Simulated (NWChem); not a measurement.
# triplet NBrO at 4 levels

Wanted: a comparison of 4 runs (UB3LYP/def2-TZVP, UB3LYP/6-31G*, UPBE0/def2-TZVP) of triplet NBrO. 

The results are computed with NWChem 7.3.0.

14 further runs of the same task are left out: 2 that didn't finish, 12 set aside as unsound or not needed.

**1. The structure to begin with**

NBrO: 3 atoms, total charge 0, spin state triplet. SMILES of the parent species: `O=NBr`. The coordinates come from a PBE0-D4/def2-TZVP relaxation. That shape belongs to the parent species and isn't relaxed for this state.

Bond lengths: O1–N2 1.126 Å, N2–Br3 2.117 Å. Angles: O1–N2–Br3 114.9°.

**2. A single-point energy at UB3LYP/def2-TZVP (run 1)**

File test.nw:

```
start test
title "BrNO energy"
memory total 2200 mb

geometry units angstroms noautosym nocenter noautoz
 O     0.941780   -0.646800    0.448530
 N    -0.044940   -0.636480   -0.092930
 Br   -0.896840    1.283280   -0.355590
end

basis "ao basis" spherical bse
 * library def2-TZVP
end

dft
 xc b3lyp
 mult 3
 grid fine
 convergence energy 1e-08
 iterations 100
 mulliken
 print low
end

task dft
```

Command:

```sh
$ nwchem test.nw > test.out
```

Output:

```text
[...]
 d= 0,ls=0.0,diis     1  -2703.9876712374 -2.84D+03  4.71D-03  3.45D-01     2.7
[...]
 d= 0,ls=0.0,diis    13  -2704.0741023726 -2.81D-09  3.35D-07  7.00D-10    26.1
[...]
         Total DFT energy =    -2704.074102372643
      One electron energy =    -4038.805591054445
           Coulomb energy =     1300.692300688078
    Exchange-Corr. energy =     -106.756607724832
 Nuclear repulsion energy =      140.795795718556
[...]
      Total Density - Mulliken Population Analysis
     ---------------------------------------------
    Atom       Charge   Shell Charges
 -----------   ------   -------------------------------------------------------
    1 O    8     8.06   0.79  1.18  0.63  0.94  0.33  1.88  1.69  0.56  0.01  0.05  0.00
    2 N    7     6.94   0.82  1.15  0.63  0.81  0.31  1.43  1.29  0.40  0.02  0.08  0.01
    3 Br  35    35.00   2.00  2.01  1.16  0.78  1.11  0.93  6.00  5.92  1.33  2.52  1.19  8.95  1.02  0.03  0.04  0.01
[...]
      <S2> =      2.0104 (Exact =     2.0000)
[...]
```

Wall time 27 s (1 thread of Intel Xeon 6975P-C (Granite Rapids), shared host); peak memory 0.12 GiB.

**3. A single-point energy at UB3LYP/6-31G(d) (spherical functions) (run 2)**

File work.nw:

```
start work
title "BrNO B3LYP"
memory stack 880 mb heap 220 mb global 1100 mb

geometry noautosym nocenter noautoz
   O     0.941780   -0.646800    0.448530
   N    -0.044940   -0.636480   -0.092930
   Br   -0.896840    1.283280   -0.355590
end

basis spherical bse
   * library 6-31G*
end

dft
   xc b3lyp
   mult 3
   grid xfine
   convergence energy 1e-08
   maxiter 100
   mulliken
end

task dft energy
```

Command:

```sh
$ nwchem work.nw > work.out
```

Output:

```text
[...]
          Wavefunction type:  spin polarized.
          No. of atoms     :     3
          No. of electrons :    50
[...]
          Charge           :     0
          Spin multiplicity:     3
[...]
          AO basis - number of functions:    60
[...]
              XC Information
              --------------
                         B3LYP Method XC Potential
                     Hartree-Fock (Exact) Exchange  0.200
                        Slater Exchange Functional  0.800 local
                    Becke 1988 Exchange Functional  0.720 non-local
              Lee-Yang-Parr Correlation Functional  0.810
                  VWN I RPA Correlation Functional  0.190 local
[...]
 d= 0,ls=0.0,diis     1  -2703.6233273891 -2.84D+03  1.00D-02  1.96D-01     1.2
[...]
 d= 0,ls=0.0,diis    13  -2703.7005520998 -2.78D-09  5.15D-07  2.56D-10    11.9
[...]
         Total DFT energy =    -2703.700552099761
      One electron energy =    -4038.140406801049
           Coulomb energy =     1300.386267149927
    Exchange-Corr. energy =     -106.742208167195
 Nuclear repulsion energy =      140.795795718556
[...]
      Total Density - Mulliken Population Analysis
     ---------------------------------------------
    Atom       Charge   Shell Charges
 -----------   ------   -------------------------------------------------------
    1 O    8     8.08   2.00  0.95  2.84  0.91  1.33  0.05
    2 N    7     6.97   2.00  0.87  2.25  0.85  0.93  0.08
    3 Br  35    34.95   2.00  2.00  6.00  2.00  5.99  1.68  3.67  0.30  1.29  6.95  2.92  0.16
[...]
      <S2> =      2.0087 (Exact =     2.0000)
[...]
```

It took 13 s on 1 thread of Intel Xeon 6975P-C (Granite Rapids), shared host; peak memory 0.12 GiB.

Run 3 isn't shown in full; the table further down has it.

**4. A single-point energy at UPBE0/def2-TZVP (run 4)**

File run.py:

```python
from ase import Atoms
from ase.calculators.nwchem import NWChem

mol = Atoms(['O', 'N', 'Br'], positions=[
    [0.941780, -0.646800, 0.448530],
    [-0.044940, -0.636480, -0.092930],
    [-0.896840, 1.283280, -0.355590],
])

calc = NWChem(
    label='nw',
    theory='dft',
    memory='2200 mb',
    basis='def2-TZVP',
    basispar='spherical bse',
    dft={'xc': 'pbe0', 'mult': '3', 'grid': 'fine', 'convergence': 'energy 1e-08', 'iterations': '100', 'mulliken': None},
    task='energy',
)
mol.calc = calc

e = mol.get_potential_energy()
print(f"E = {e:.6f} eV")
```

Command:

```sh
$ export ASE_NWCHEM_COMMAND="nwchem PREFIX.nwi > PREFIX.nwo"
$ python run.py
```

Output:

```text
E = -73568.935324 eV
```

The calculator wrote nw.nwi:

```
title "nw"

permanent_dir nw

scratch_dir nw

start nw

geometry units angstrom nocenter noautosym noautoz
  O  9.4177999999999995e-01 -6.4680000000000004e-01 4.4852999999999998e-01
  N  -4.4940000000000001e-02 -6.3648000000000005e-01 -9.2929999999999999e-02
  Br -8.9683999999999997e-01 1.2832800000000000e+00 -3.5559000000000002e-01
end

memory 2200 mb

basis spherical bse noprint
   * library def2-TZVP
end

dft
  xc pbe0
  mult 3
  grid fine
  convergence energy 1e-08
  iterations 100
  mulliken
end

task dft energy
```

nw.nwo:

```text
Northwest Computational Chemistry Package (NWChem) 7.3.0
             --------------------------------------------------------

           Job information
           ---------------

    nwchem branch   = 7.3.0
    use scalapack   = T
    input           = nw.nwi
    prefix          = nw.
    data base       = nw/nw.db
    status          = startup
    nproc           =        1

           Memory information
           ------------------

    heap     =     72089600 doubles =      550.0 Mbytes
    stack    =     72089597 doubles =      550.0 Mbytes
    global   =    144179200 doubles =     1100.0 Mbytes (distinct from heap & stack)
    total    =    288358397 doubles =     2200.0 Mbytes
    verify   = yes
    hardfail = no

           Directory information
           ---------------------

  0 permanent = nw
  0 scratch   = nw

                                NWChem Input Module
                                -------------------

                                        nw
                                        --

[... 23 lines left out ...]
            Nuclear Dipole moment (a.u.)
[... 40 lines left out ...]
  convergence criterion.
[... 16 lines left out ...]
          Convergence on density requested:  1.00D-05
[... 22 lines left out ...]
          Spatial weights used:  Erf1
[... 3 lines left out ...]
          Convergence aids based upon iterative change in
[... 27 lines left out ...]
 Total energy =   -2701.992577
[... 1 line left out ...]
 2-e energy   =    1196.945926
[... 48 lines left out ...]
         Total DFT energy =    -2703.608528352220
[... 1 line left out ...]
           Coulomb energy =     1300.863773920937
[... 1 line left out ...]
 Nuclear repulsion energy =      140.795795718556
[... 795 lines left out ...]
                     DFT Final Beta Molecular Orbital Analysis
[... 873 lines left out ...]
   alpha    101    102    103    104    105    106    107    108    109    110
    beta    101    102    103    104    105    106    107    108    109    110
 overlap   1.000  1.000  1.000  1.000  0.995  0.995  0.999  1.000  1.000  1.000

     --------------------------
     Expectation value of S2:
     --------------------------
      <S2> =      2.0134 (Exact =     2.0000)

 center of mass
 --------------
 x =  -0.98407412 y =   1.43210091 z =  -0.38760269

 moments of inertia (a.u.)
 ------------------
         320.201183884532         206.912421887753         -73.424128768108
         206.912421887753         205.359569747763          82.829162950168
         -73.424128768108          82.829162950168         462.569918022372

     Multipole analysis of the density
     ---------------------------------

     L   x y z        total         alpha         beta         nuclear
     -   - - -        -----         -----         ----         -------
     0   0 0 0     -0.000000    -26.000000    -24.000000     50.000000

     1   1 0 0      0.006679     23.013769     22.667096    -45.674186
[... 8 lines of this table left out ...]
     2   0 0 2    -21.779731    -23.065377    -20.481540     21.767186

 Task  times  cpu:       26.2s     wall:       26.2s
 Total times  cpu:       26.3s     wall:       26.3s
```

It took 27 s on 1 thread of Intel Xeon 6975P-C (Granite Rapids), shared host; peak memory 0.12 GiB.

**5. All runs side by side**

| run | level | integration grid | Cartesian functions | energy (Eh) | ⟨S²⟩ | wall time |
| --- | --- | --- | --- | --- | --- | --- |
| 1 | UB3LYP/def2-TZVP | fine | no | -2704.074102 | 2.010 | 27 s |
| 2 | UB3LYP/6-31G* (spherical functions) | xfine | no | -2703.700552 | 2.009 | 13 s |
| 3 | UB3LYP/6-31G* (Cartesian functions) | xfine | yes | -2703.711885 | 2.009 | 14 s |
| 4 | UPBE0/def2-TZVP | fine | no | -2703.608528 | 2.013 | 27 s |

**6. Outcome**

| quantity | value |
| --- | --- |
| run 4: total energy | -2703.60853 Eh |
| run 4: dipole moment | 0.02 D |
| run 4: HOMO energy (highest over α and β) | -6.41 eV |
| run 4: LUMO energy (lowest over α and β) | -5.44 eV |
| run 4: ⟨S²⟩ | 2.013 |

In words: Over runs 2, 3, 4 the dipole moment (its size) runs from 0.02 D (UPBE0/def2-TZVP) to 0.08 D (UB3LYP/6-31G*). The two ends differ in method and basis. Totals of different functionals can't be ranked against each other. All runs together took 80 s, the longest 27 s.
